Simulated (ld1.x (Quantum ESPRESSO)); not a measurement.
**A TM potential for rubidium, from input to tests**

Task: generate the file, and judge it by its errors in other configurations, its logarithmic derivatives, its ghosts and its cutoff.

Program: ld1.x (Quantum ESPRESSO) 7.5. Reference atom: LDA (PW92), scalar-relativistic, spherical and spin-unpolarised. All values are calculated.

## 1. Starting point

The settings as typed:

```json
{
 "element": "rubidium (Rb, Z = 37)",
 "type": "norm-conserving Troullier–Martins (Kleinman–Bylander form)",
 "frozen core": "[Kr]",
 "valence charge": "1",
 "reference configuration": "5s1 5p0",
 "partial waves": "5s (bound): rc 3.30 bohr; 4d channel at 0.15 Ry: rc 2.80 bohr; 5p (bound, empty): rc 3.55 bohr",
 "local potential": "the p channel",
 "core correction": "not asked for"
}
```

The outer shells as boxes (Hund's rule for the drawing; the calculation is spin-unpolarised):

```
[Kr] core
5s [↑ ]
5p [  ][  ][  ]
```

The nodes and maxima of the atom's own shells, from an earlier all-electron run, set the scale for the radii.

All-electron outer shells of the reference configuration (LDA (PW92), scalar-relativistic, ld1.x):

| shell | level (eV) | outermost node (bohr) | outermost maximum (bohr) |
| --- | --- | --- | --- |
| 4p | -16.03 | 0.64 | 1.42 |
| 5s | -2.36 | 1.79 | 4.22 |
| 5p | -0.79 | 2.20 | 6.14 |
| 4d | -0.03 | 0.70 | 6.45 |

## 2. Generating the potential

File Rb.in:

```
 &input
   title='Rb', zed=37., rel=1, dft='PW', iswitch=3,
   config='[Kr] 4d-2 5s1 5p0',
   nld=3, rlderiv=3.85, eminld=-2.0, emaxld=5.0, deld=0.02
 /
 &inputp
   pseudotype=2, tm=.true., lloc=1,
   nlcc=.false.,
   file_pseudopw='Rb.UPF', file_wfcaegen='ae.wfc', file_wfcncgen='nc.wfc', file_beta='beta', file_chi='chi'
 /
3
5S  1  0   1.00   0.00  3.30  3.30  0.0
4D  3  2  -2.00   0.15  2.80  2.80  0.0
5P  2  1   0.00   0.00  3.55  3.55  0.0
 &test
   configts(1)='5s1 5p0'
 /
```

The run is started by

```sh
$ ld1.x < Rb.in > Rb.out
```

What the program wrote to Rb.out (without the banner and most projector matrices):

```text
     Program LD1 v.7.5
     --------------------------- All-electron run ----------------------------

     Rb
     scalar relativistic calculation

     atomic number is 37.00
     dft =PW   lsd =0 sic =0 latt =0  beta=0.20 tr2=1.0E-14
     Exchange-correlation= PW
                           (   1   4   0   0   0   0   0)
     mesh =1219 r(mesh) = 100.89517 a.u. xmin = -7.00 dx = 0.01250
     1 Ry =  13.60569312 eV, c = 137.03599908

     n l     nl                  e(Ry)          e(Ha)          e(eV)
     1 0     1S 1( 2.00)     -1103.2207      -551.6104    -15010.0827
     2 0     2S 1( 2.00)      -147.3996       -73.6998     -2005.4732
     2 1     2P 1( 6.00)      -130.7865       -65.3933     -1779.4412
     3 0     3S 1( 2.00)       -21.8287       -10.9144      -296.9950
     3 1     3P 1( 6.00)       -16.5016        -8.2508      -224.5155
     4 0     4S 1( 2.00)        -2.3498        -1.1749       -31.9704
     4 1     4P 1( 6.00)        -1.1784        -0.5892       -16.0328
     3 2     3D 1(10.00)        -7.6593        -3.8296      -104.2099
     5 0     5S 1( 1.00)        -0.1737        -0.0868        -2.3629
     5 1     5P 1( 0.00)        -0.0577        -0.0288        -0.7849

     final scf error:  7.6E-15 reached in  29 iterations

     Etot =   -5955.291706 Ry,   -2977.645853 Ha,  -81025.871407 eV

     Ekin =    6097.194899 Ry,    3048.597450 Ha,   82956.562707 eV
     Encl =  -14359.603921 Ry,   -7179.801961 Ha, -195372.364319 eV
     Eh   =    2501.242614 Ry,    1250.621307 Ha,   34031.139432 eV
     Exc  =    -194.125298 Ry,     -97.062649 Ha,   -2641.209227 eV

     normalization and overlap integrals

     s(1S/1S) =  1.000000  <r> =   0.0403  <r2> =    0.0022  r(max) =   0.0264
     s(2S/2S) =  1.000000  <r> =   0.1781  <r2> =    0.0374  r(max) =   0.1498
     s(2P/2P) =  1.000000  <r> =   0.1552  <r2> =    0.0295  r(max) =   0.1196
     s(3S/3S) =  1.000000  <r> =   0.5116  <r2> =    0.3008  r(max) =   0.4500
     s(3P/3P) =  1.000000  <r> =   0.5195  <r2> =    0.3156  r(max) =   0.4444
     s(4S/4S) =  1.000000  <r> =   1.4529  <r2> =    2.4118  r(max) =   1.2543
     s(4P/4P) =  1.000000  <r> =   1.7281  <r2> =    3.4777  r(max) =   1.4213
     s(3D/3D) =  1.000000  <r> =   0.5257  <r2> =    0.3388  r(max) =   0.3922
     s(5S/5S) =  1.000000  <r> =   5.1182  <r2> =   30.1227  r(max) =   4.2168
     s(5P/5P) =  1.000000  <r> =   7.3710  <r2> =   62.7581  r(max) =   6.1354

     ------------------------ End of All-electron run ------------------------

     --------------------- Generating NC pseudopotential ---------------------

      Generating local pot.: lloc=1, matching radius rcloc =   3.5500

      Wfc   5S  rcut= 3.284  Using Troullier-Martins method

      Wfc   4D  rcut= 2.827  Using Troullier-Martins method

     ------------------- End of pseudopotential generation -------------------

     [... the all-electron block is printed once more ...]


     Computing logarithmic derivative in   3.83954
     Computing logarithmic derivative in   3.83954
     Computing the partial wave expansion
     R is outside the sphere for l=    0 j= 0.00
       no projector for channel:   1
     R is outside the sphere for l=    2 j= 0.00

     ---------------------- Testing the pseudopotential ----------------------

     Rb
     scalar relativistic calculation

     atomic number is 37.00   valence charge is  1.00
     dft =PW   lsd =0 sic =0 latt =0  beta=0.20 tr2=1.0E-14
     mesh =1219 r(mesh) = 100.89517 xmin = -7.00 dx = 0.01250

     n l     nl             e AE (Ry)        e PS (Ry)    De AE-PS (Ry)
     1 0     5S   1( 1.00)       -0.17367       -0.17367       -0.00000
     2 1     5P   1( 0.00)       -0.05769       -0.05769        0.00001

     eps = 1.4E-15  iter =  3

     Etot =   -5955.291706 Ry,   -2977.645853 Ha,  -81025.871407 eV
     Etotps =    -0.300313 Ry,      -0.150156 Ha,      -4.085964 eV

     Ekin =       0.096827 Ry,       0.048413 Ha,       1.317392 eV
     Encl =      -0.325804 Ry,      -0.162902 Ha,      -4.432791 eV
     Ehrt =       0.176189 Ry,       0.088094 Ha,       2.397173 eV
     Ecxc =      -0.165750 Ry,      -0.082875 Ha,      -2.255147 eV
     Epseu=      -0.081774 Ry,      -0.040887 Ha,      -1.112592 eV

     ---------------------- End of pseudopotential test ----------------------
```

Run time: 1.1 s. Hardware: 1 thread of Neoverse-V1, shared host. (Generation and the later configuration tests together.)

All-electron and pseudo partial waves u(r) = r·R(r), from the program's wave files:

```csv
r (bohr),5s AE,5s PS
0.178,-0.0378,0.0122
0.355,0.1201,0.0245
0.533,0.0547,0.0372
0.710,-0.0784,0.0503
0.888,-0.1739,0.0642
1.065,-0.2089,0.0790
1.243,-0.1938,0.0952
1.420,-0.1457,0.1129
1.598,-0.0787,0.1330
1.775,-0.0045,0.1558
1.953,0.0708,0.1821
2.130,0.1418,0.2120
2.308,0.2069,0.2458
2.485,0.2642,0.2823
2.662,0.3137,0.3202
2.840,0.3558,0.3573
3.018,0.3906,0.3908
3.195,0.4187,0.4187
3.373,0.4409,0.4409
3.550,0.4576,0.4576
3.728,0.4698,0.4698
3.905,0.4777,0.4777
4.083,0.4819,0.4819
4.260,0.4830,0.4830
4.438,0.4813,0.4813
4.615,0.4771,0.4771
```

## 3. Configuration tests

File Rb.test.in:

```
 &input
   title='Rb', zed=37., rel=1, dft='PW', iswitch=2,
   config='[Kr] 4d-2 5s1 5p0'
 /
 &test
   file_pseudo='Rb.UPF', nconf=5,
   configts(1)='5s1 5p0',
   configts(2)='5s0.5 5p0',
   configts(3)='5s0 5p1',
   configts(4)='5s1 5p0', lsdts(4)=1,
   configts(5)='5s0.5 5p0', lsdts(5)=1
 /
```

The run is started by

```sh
$ ld1.x < Rb.test.in > Rb.test.out
```

Rb.test.out, the pseudopotential blocks:

```text
     ---------------------- Testing the pseudopotential ----------------------

     Rb
     scalar relativistic calculation

     atomic number is 37.00   valence charge is  1.00
     dft =PW   lsd =0 sic =0 latt =0  beta=0.20 tr2=1.0E-14
     mesh =1219 r(mesh) = 100.89517 xmin = -7.00 dx = 0.01250

     n l     nl             e AE (Ry)        e PS (Ry)    De AE-PS (Ry)
     1 0     5S   1( 1.00)       -0.17367       -0.17367       -0.00000
     2 1     5P   1( 0.00)       -0.05769       -0.05769        0.00001

     eps = 3.5E-15  iter =  3

     Etot =   -5955.291706 Ry,   -2977.645853 Ha,  -81025.871407 eV
     Etotps =    -0.300313 Ry,      -0.150156 Ha,      -4.085964 eV

     Ekin =       0.096827 Ry,       0.048413 Ha,       1.317392 eV
     Encl =      -0.325804 Ry,      -0.162902 Ha,      -4.432791 eV
     Ehrt =       0.176189 Ry,       0.088094 Ha,       2.397173 eV
     Ecxc =      -0.165750 Ry,      -0.082875 Ha,      -2.255147 eV
     Epseu=      -0.081774 Ry,      -0.040887 Ha,      -1.112592 eV

     ---------------------- End of pseudopotential test ----------------------

     ---------------------- Testing the pseudopotential ----------------------

     Rb
     [...]
     n l     nl             e AE (Ry)        e PS (Ry)    De AE-PS (Ry)
     1 0     5S   1( 0.50)       -0.31521       -0.30823       -0.00698  !
     2 1     5P   1( 0.00)       -0.17059       -0.16947       -0.00111

     eps = 3.5E-17  iter =  8

     Etot =   -5955.169869 Ry,   -2977.584934 Ha,  -81024.213730 eV
     Etotps =    -0.179724 Ry,      -0.089862 Ha,      -2.445263 eV
     dEtot_ae =       0.121837 Ry
     dEtot_ps =       0.120589 Ry,   Delta E=       0.001248 Ry

     [...]
     ---------------------- End of pseudopotential test ----------------------

     ---------------------- Testing the pseudopotential ----------------------

     Rb
     [...]
     n l     nl             e AE (Ry)        e PS (Ry)    De AE-PS (Ry)
     1 0     5S   1( 0.00)       -0.22379       -0.20798       -0.01581  !
     2 1     5P   1( 1.00)       -0.10070       -0.09911       -0.00159

     eps = 2.4E-15  iter = 17

     Etot =   -5955.172783 Ry,   -2977.586392 Ha,  -81024.253382 eV
     Etotps =    -0.186736 Ry,      -0.093368 Ha,      -2.540668 eV
     dEtot_ae =       0.118923 Ry
     dEtot_ps =       0.113577 Ry,   Delta E=       0.005345 Ry

     [...]
     ---------------------- End of pseudopotential test ----------------------

     ---------------------- Testing the pseudopotential ----------------------

     Rb
     [...]
     n l     nl             e AE (Ry)        e PS (Ry)    De AE-PS (Ry)
     1 0     5S   1( 1.00)       -0.18716       -0.18969        0.00253
     2 1     5P   1( 0.00)       -0.06603       -0.06564       -0.00039
     1 0     5S   2( 0.00)       -0.14601       -0.12034       -0.02567  !
     2 1     5P   2( 0.00)       -0.03748       -0.02826       -0.00923  !

     eps = 8.6E-15  iter =  8

     Etot =   -5955.301295 Ry,   -2977.650648 Ha,  -81026.001878 eV
     Etotps =    -0.312976 Ry,      -0.156488 Ha,      -4.258255 eV
     dEtot_ae =      -0.009589 Ry
     dEtot_ps =      -0.012663 Ry,   Delta E=       0.003074 Ry

     [...]
     ---------------------- End of pseudopotential test ----------------------

     ---------------------- Testing the pseudopotential ----------------------

     Rb
     [...]
     n l     nl             e AE (Ry)        e PS (Ry)    De AE-PS (Ry)
     1 0     5S   1( 0.50)       -0.32593       -0.32237       -0.00355
     2 1     5P   1( 0.00)       -0.17845       -0.17792       -0.00053
     1 0     5S   2( 0.00)       -0.29801       -0.26797       -0.03004  !
     2 1     5P   2( 0.00)       -0.15619       -0.14369       -0.01249  !

     eps = 6.9E-15  iter =  8

     Etot =   -5955.173217 Ry,   -2977.586608 Ha,  -81024.259281 eV
     Etotps =    -0.184626 Ry,      -0.092313 Ha,      -2.511967 eV
     dEtot_ae =       0.118489 Ry
     dEtot_ps =       0.115687 Ry,   Delta E=       0.002802 Ry

     [...]
     ---------------------- End of pseudopotential test ----------------------
```

The tests as a table, with energies relative to 5s1 5p0. Spin-polarised rows fill open shells by Hund's rule and count from the unpolarised reference.

| valence configuration | charge | ΔE all-electron (eV) | error AE − PS (meV) |
| --- | --- | --- | --- |
| 5s0.5 5p0 | +0.5 | 1.658 | +17 |
| 5s0 5p1 | 0 | 1.618 | +73 |
| 5s1 5p0 (spin-polarised) | 0 | -0.130 | +42 |
| 5s0.5 5p0 (spin-polarised) | +0.5 | 1.612 | +38 |

## 4. Scattering by logarithmic derivatives

Taken from the files of the generation run. The phase is arctan(r·u′/u) with u = r·R, unwrapped, with energies in Ry. A pole is an energy at which the radial function vanishes at the test radius. The pseudo phase is shifted by a multiple of π to meet the all-electron one at the reference energy. Levels narrower than the energy grid can be missing from the poles. The last column is the largest difference on the grid between −1 and +1 Ry.

| channel | radius (bohr) | reference (Ry) | poles AE | poles PS | window around the reference with phases within 0.05 rad (Ry) | largest difference near zero (rad) |
| --- | --- | --- | --- | --- | --- | --- |
| s | 3.84 | -0.17 | 1.06 | 1.11, 4.17 | below 2.7 | 0.009 |
| p | 3.84 | -0.06 | -1.14, 1.76 | 0.48, 3.01 | -0.8 to 0.1 | 1.203 |
| d | 3.84 | 0.15 | 0.52, 3.18 | 0.57, 4.61 | below 0.7 | 0.072 |

Phases (rad) along the scan:

```csv
E (Ry),p AE,p PS,d AE,d PS
-2.00,1.364,-1.760,1.387,1.390
-1.52,1.301,-1.787,1.360,1.364
-1.04,-1.716,-1.828,1.315,1.321
-0.56,-1.875,-1.902,1.216,1.228
-0.08,-2.101,-2.102,0.698,0.724
0.40,-3.286,-4.421,-1.466,-1.449
0.88,-4.414,-5.617,-1.761,-1.689
1.36,-4.630,-7.281,-2.192,-1.836
1.84,-4.726,-7.640,-4.098,-2.130
2.32,-4.799,-7.761,-4.538,-3.412
2.80,-4.892,-7.830,-4.658,-4.330
3.28,-5.112,-7.885,-4.725,-4.537
3.76,-6.568,-7.948,-4.784,-4.625
4.24,-7.553,-8.075,-4.862,-4.679
4.72,-7.717,-9.056,-5.046,-4.721
```

## 5. Plane-wave convergence, by spherical Bessel functions

This step uses the generator's waves and projectors in a separate script. Basis: spherical Bessel functions vanishing at 20 bohr, q² up to the cutoff; potential fixed at the reference.

All-electron valence levels (Ry): 5s -0.1737, 5p -0.0577. The lowest levels of each channel (Ry) by cutoff; the last column sums, over occupied levels, occupation times the distance from the level at 400 Ry. A positive value at high cutoff is not a bound level.

```csv
cutoff (Ry),s #1,s #2,d #1,p #1,f #1,Σ f·Δε (mRy)
6,-3.1969,-0.1730,0.0114,-0.0548,0.0845,0.7
8,-3.2681,-0.1735,0.0058,-0.0564,0.0845,0.2
10,-3.2714,-0.1735,0.0032,-0.0571,0.0845,0.2
400,-3.2882,-0.1737,0.0009,-0.0573,0.0845,0.0
```

The sum stays within 10 mRy from 6 Ry or less and within 1 mRy from 6 Ry or less. The sum leaves out empty levels, which can need more. Ghost test: ghost state, bound below the all-electron valence or empty levels of the same l: s at -44.7 eV.

## 6. Summary of results

| quantity | value |
| --- | --- |
| cutoffs for 10 and 1 mRy, occupied levels | 6 Ry or less and 6 Ry or less |
| bound ghosts | s at -44.74 eV |
| largest test error (AE − PS), unpolarised tests | +73 meV, for 5s0 5p1 |
| largest phase difference near zero energy, channels read | 1.203 rad |

What this shows: A bound ghost (s) makes it unfit for use: electrons can fall into a state that the atom doesn't have. By total energies transferability is fair: the largest error is 73 meV on 1.6 eV, for 5s0 5p1. It counts as soft on the atom at that tolerance, with 6 Ry or less needed at the looser tolerance. 
